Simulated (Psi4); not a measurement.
**A workflow on CH5BClN (SMILES CNBCl)**

Aim: a series of 15 runs (M06-2X/def2-SVP, UM06-2X/def2-SVP) of CH5BClN and its partners. 

The results are computed with Psi4 1.11.

## Step 1: The system as given

CH5BClN: 9 atoms, total charge 0, spin state singlet. SMILES: `CNBCl`. Geometry: relaxed at PBE0-D4/def2-TZVP. This is one conformer, not always the lowest.

Bond lengths: C1–N2 1.445 Å, N2–B3 1.381 Å, B3–Cl4 1.771 Å, C1–H5 1.094 Å, C1–H6 1.094 Å, C1–H7 1.090 Å, N2–H8 1.009 Å, B3–H9 1.192 Å. Some angles: C1–N2–B3 126.0°, N2–B3–Cl4 119.6°, C1–N2–H8 115.0°, B3–N2–H8 119.0°, N2–C1–H5 111.4°, N2–C1–H6 111.4°, N2–C1–H7 109.2°, N2–B3–H9 121.5°, Cl4–B3–H9 118.9°, H5–C1–H6 108.3°.

## Step 2: The energy at M06-2X/def2-SVP (density fitting) (run 1)

Contents of ch5bcln.in:

```
memory 1600 MB

molecule {
  C      0.510100     0.482100    -0.973400
  N     -0.407900    -0.226000    -0.111700
  B     -0.261100    -0.415200     1.248200
  Cl    -1.495300    -1.314500     2.144800
  H      0.907000    -0.170400    -1.756500
  H      0.027900     1.338900    -1.452800
  H      1.346700     0.849900    -0.380000
  H     -1.220500    -0.605500    -0.573900
  H      0.681600     0.014200     1.838200
  symmetry c1
}

set reference rks

energy("m06-2x/def2-SVP")
```

On the command line:

```console
$ psi4 ch5bcln.in ch5bcln.out -n 1
```

ch5bcln.out, shortened:

```text
[...]
  Running in c1 symmetry.
[...]
  Nuclear repulsion =  139.526732547656678
[...]
  Multiplicity = 1
[...]
  Nalpha       = 20
  Nbeta        = 20
[...]
    Number of basis functions: 85
[...]
   @DF-RKS iter   1:  -580.53370684643403   -2.85697e-01   6.63246e-03 ADIIS/DIIS
[...]
   @DF-RKS iter   8:  -580.69234878100519   -3.37947e-08   6.36607e-07 DIIS
[...]
    Orbital Energies [Eh]
    ---------------------
    Doubly Occupied:
       1A   -102.609326     2A    -14.770153     3A    -10.591350
       4A     -9.779978     5A     -7.505256     6A     -7.501595
       7A     -7.500839     8A     -7.086885     9A     -1.005162
      10A     -0.903147    11A     -0.770155    12A     -0.624503
      13A     -0.550374    14A     -0.516493    15A     -0.495396
      16A     -0.453598    17A     -0.421744    18A     -0.398239
      19A     -0.354593    20A     -0.329765
[...]
  @DF-RKS Final Energy:  -580.69234878100519
   => Energetics <=
    Nuclear Repulsion Energy =            139.5267325476566782
    One-Electron Energy =               -1074.0983478640953308
    Two-Electron Energy =                 376.0446611292694001
    DFT Exchange-Correlation Energy =     -22.1653945938360764
    Empirical Dispersion Energy =           0.0000000000000000
    VV10 Nonlocal Energy =                  0.0000000000000000
    Total Energy =                       -580.6923487810051938
[...]
 Multipole Moments:
 ------------------------------------------------------------------------------------
     Multipole            Electronic (a.u.)      Nuclear  (a.u.)        Total (a.u.)
 ------------------------------------------------------------------------------------
 L = 1.  Multiply by 2.5417464519 to convert [e a0] to [Debye]
 Dipole X            :         -4.9313271            5.1900071            0.2586800
 Dipole Y            :         -4.2705319            4.6367727            0.3662408
 Dipole Z            :          6.9389455           -8.0071236           -1.0681781
 Magnitude           :                                                    1.1584697
[...]
```

It took 14 s on 1 thread of AMD EPYC 7R43 (Zen 3), shared host; peak memory 1.2 GiB.

## Step 3: The distorted shape: the energy at M06-2X/def2-SVP (density fitting) (run 2)

Contents of input.dat:

```
memory 1600 MB

molecule system {
  C      0.324959     0.347197    -0.838902
  N     -0.593041    -0.360903     0.022798
  B     -0.446241    -0.550103     1.382698
  Cl    -1.495300    -1.314500     2.144800
  H      0.721859    -0.305303    -1.622002
  H     -0.157241     1.203997    -1.318302
  H      1.161559     0.714997    -0.245502
  H     -1.405641    -0.740403    -0.439402
  H      0.496459    -0.120703     1.972698
  symmetry c1
}

set basis def2-SVP
set reference rks

result, w = energy('m06-2x', return_wfn=True)
```

On the command line:

```console
$ psi4 -i input.dat -o output.dat -n 1
```

output.dat, shortened:

```text
[...]
  Running in c1 symmetry.
[...]
  Nuclear repulsion =  147.938754121414632
[...]
  Multiplicity = 1
[...]
  Nalpha       = 20
  Nbeta        = 20
[...]
    Number of basis functions: 85
[...]
   @DF-RKS iter   1:  -580.44918679279533    1.28519e-01   7.22655e-03 DIIS/ADIIS
[...]
   @DF-RKS iter   8:  -580.64292537202607   -2.98354e-08   8.26137e-07 DIIS
[...]
    Orbital Energies [Eh]
    ---------------------
    Doubly Occupied:
       1A   -102.615913     2A    -14.749506     3A    -10.578357
       4A     -9.794974     5A     -7.520184     6A     -7.516309
       7A     -7.514927     8A     -7.056435     9A     -1.001760
      10A     -0.951687    11A     -0.757283    12A     -0.610006
      13A     -0.550437    14A     -0.515331    15A     -0.505596
      16A     -0.445602    17A     -0.437522    18A     -0.435608
      19A     -0.348423    20A     -0.313236
[...]
  @DF-RKS Final Energy:  -580.64292537202607
   => Energetics <=
    Nuclear Repulsion Energy =            147.9387541214146324
    One-Electron Energy =               -1090.6723324801700983
    Two-Electron Energy =                 384.3133343323767122
    DFT Exchange-Correlation Energy =     -22.2226813456473344
    Empirical Dispersion Energy =           0.0000000000000000
    VV10 Nonlocal Energy =                  0.0000000000000000
    Total Energy =                       -580.6429253720260704
[...]
 Multipole Moments:
 ------------------------------------------------------------------------------------
     Multipole            Electronic (a.u.)      Nuclear  (a.u.)        Total (a.u.)
 ------------------------------------------------------------------------------------
 L = 1.  Multiply by 2.5417464519 to convert [e a0] to [Debye]
 Dipole X            :         -4.8444863            4.7838701           -0.0606162
 Dipole Y            :         -4.2324351            4.3408410            0.1084058
 Dipole Z            :          7.0006056           -7.7120803           -0.7114747
 Magnitude           :                                                    0.7222343
[...]
```

Wall time 14 s (1 thread of AMD EPYC 7R43 (Zen 3), shared host); peak memory 1.2 GiB.

Runs 3 to 8 aren't shown in full; the table further down has their settings and results.

## Step 4: The distorted shape: the energy at UM06-2X/def2-SVP (density fitting) (run 9)

Contents of ch5bcln.xyz:

```xyz
9
CH5BClN
C      1.497449     1.201532    -1.690672
N      0.579449     0.493432    -0.828972
B      0.726249     0.304232     0.530928
Cl    -1.495300    -1.314500     2.144800
H      1.894349     0.549032    -2.473772
H      1.015249     2.058332    -2.170072
H      2.334049     1.569332    -1.097272
H     -0.233151     0.113932    -1.291172
H      1.668949     0.733632     1.120928
```

Contents of run.py:

```python
import psi4

psi4.set_memory('1600 MB')
psi4.set_num_threads(1)
psi4.core.set_output_file('output.dat', False)

with open('ch5bcln.xyz') as f:
    atoms = ''.join(f.readlines()[2:])
m = psi4.geometry('0 1\n' + atoms + 'symmetry c1')

psi4.set_options(dict(basis='def2-SVP', reference='uks', guess_mix=True))

psi4.set_options({'reference': 'uhf', 'stability_analysis': 'follow', 'max_attempts': 5})
psi4.energy("scf")
psi4.set_options({'reference': 'uks', 'stability_analysis': 'none', 'guess': 'read', 'guess_mix': False})

energy_value, wavefunction = psi4.energy("M06-2X", return_wfn=True)
print(f'M06-2X energy: {energy_value:.10f} Eh')
```

On the command line:

```console
$ python run.py
```

output.dat, shortened:

```text
[...]
  Running in c1 symmetry.
[...]
  Nuclear repulsion =  114.054393389938269
[...]
  Multiplicity = 1
[...]
  Nalpha       = 20
  Nbeta        = 20
[...]
    Number of basis functions: 85
[...]
   @DF-UHF iter   1:  -578.97523101457352   -9.53372e-01   5.01517e-03 ADIIS/DIIS
[...]
   @DF-UKS iter  10:  -580.53762937969884   -5.33836e-08   7.40862e-07 DIIS
[...]
   @S^2 Observed:                2.992765012E-01
[...]
    Orbital Energies [Eh]
    ---------------------
    Alpha Occupied:
       1A   -102.550047     2A    -14.826054     3A    -10.628502
       4A     -9.717163     5A     -7.437771     6A     -7.437642
       7A     -7.437623     8A     -7.166008     9A     -1.050572
      10A     -0.812392    11A     -0.776240    12A     -0.673623
      13A     -0.585809    14A     -0.552257    15A     -0.515785
      16A     -0.488117    17A     -0.394207    18A     -0.292334
      19A     -0.291548    20A     -0.284642
    Alpha Virtual:
      21A     -0.103090    22A     -0.007045    23A      0.067104
      24A      0.107608    25A      0.129499    26A      0.143373
[...]
  @DF-UKS Final Energy:  -580.53762937969884
   => Energetics <=
    Nuclear Repulsion Energy =            114.0543933899382694
    One-Electron Energy =               -1023.3077609680010482
    Two-Electron Energy =                 350.8066434644013043
    DFT Exchange-Correlation Energy =     -22.0909052660373320
    Empirical Dispersion Energy =           0.0000000000000000
    VV10 Nonlocal Energy =                  0.0000000000000000
    Total Energy =                       -580.5376293796988421
[...]
 Multipole Moments:
 ------------------------------------------------------------------------------------
     Multipole            Electronic (a.u.)      Nuclear  (a.u.)        Total (a.u.)
 ------------------------------------------------------------------------------------
 L = 1.  Multiply by 2.5417464519 to convert [e a0] to [Debye]
 Dipole X            :         -5.7893368            7.3559179            1.5665811
 Dipole Y            :         -4.8438796            6.2149639            1.3710843
 Dipole Z            :          7.3053838           -9.5805765           -2.2751927
 Magnitude           :                                                    3.0839181
[...]
```

Standard output:

```text
M06-2X energy: -580.5376293797 Eh
```

It took 42 s on 1 thread of AMD EPYC 7R43 (Zen 3), shared host; peak memory 1.2 GiB.

Runs 10 to 14 aren't shown in full; the table further down has their settings and results.

(Continued in part 2 of 2.)
